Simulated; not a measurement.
# ZnSn2: a trial structure relaxed

Where does ZnSn2 go from the start given, MoSi2 (C11b) type (I4/mmm, No. 139)?

Method: DFT PBE, scalar-relativistic, plane waves, PAW.

1 further run of the same task is left out (it didn't finish).

## 1. Starting point

The structure is tetragonal, space group I4/mmm (No. 139). The conventional cell has a = 3.721 Å, b = 3.721 Å, c = 9.128 Å, α = 90.00°, β = 90.00°, γ = 90.00°. Zn (site symmetry 4/mmm) is surrounded by 10 Sn at 3.03 to 3.06 Å. Sn (site symmetry 4mm) has 5 Sn at 3.01 to 3.05 Å and 5 Zn at 3.03 to 3.06 Å as nearest neighbours.

Coordinates:

```
CELL_PARAMETERS angstrom
-1.86046 1.86046 4.56395
1.86046 -1.86046 4.56395
1.86046 1.86046 -4.56395
ATOMIC_POSITIONS crystal
Zn 0.00000 0.00000 0.00000
Sn 0.66500 0.66500 0.00000
Sn 0.33500 0.33500 0.00000
```

(A quick probe on a coarse mesh, which set the mesh and smearing, is not shown.)

## 3. Coarse relaxation

input.yaml

```yaml
crystal:
  lattice:
    - [-1.8604627568, 1.8604627568, 4.5639477002]
    - [1.8604627568, -1.8604627568, 4.5639477002]
    - [1.8604627568, 1.8604627568, -4.5639477002]
  atoms:
    - { symbol: Zn, position: [0.0, 0.0, 0.0] }
    - { symbol: Sn, position: [0.665, 0.665, 0.0] }
    - { symbol: Sn, position: [0.335, 0.335, 0.0] }
basis:
  ecutwfc: 420
kpoints:
  mp_grid: { grid: [6, 6, 6] }
hamiltonian:
  xc: pbe
scf:
  occupations: { method: gaussian, width: 0.1 }
  lower_state_search: "off"
output:
  forces: true
  stress: true
  eigenvalues: true
relax:
  adjacent_minimum: "off"
  f_tol: 0.04
  max_steps: 70
  cell: { stress_tol: 0.4 }
```

Run with:

```sh
$ dft run input.yaml --threads 1 --pin off --max-ram 2560MiB --backend cpu --events-out ev --progress --plain --runs-dir out
```

Further runs follow: relaxing cell and atoms; relaxing again on a mesh for the new cell.

**Question.** What will these runs give?

**Answer**, as computed:

Formation energies count from the elements, computed with the same settings in runs not shown here.

| quantity | value |
| --- | --- |
| cell (conventional) | a = 3.404 Å, b = 3.404 Å, c = 12.409 Å, α = 90.00°, β = 90.00°, γ = 90.00° |
| space group | I4/mmm (No. 139) |
| volume | 23.96 Å³/atom |
| gap on the mesh | none (metal) |
| formation energy from the elements | +0.101 eV/atom |

What this shows: The space group stayed I4/mmm, and from the first guess the volume went from 21.06 to 23.96 Å³/atom. The formation energy of +0.10 eV/atom is positive, so the elements lie lower than this structure; another structure of the compound can lie lower.

Timing: 5 timed runs behind this (inputs of 3 atoms; 1 unconverged or failed) lasted 3.8 s to 14 min of wall time each (median 16 s), on one thread of Intel Xeon Platinum 8259CL (Skylake/Cascade Lake). Among them: PBE single point, 3.8 s; PBE cell relaxation (3 runs), 16 s to 14 min each. The times give a sense of scale, and aren't a controlled comparison. The hosts were shared with other jobs. The program was a development build.
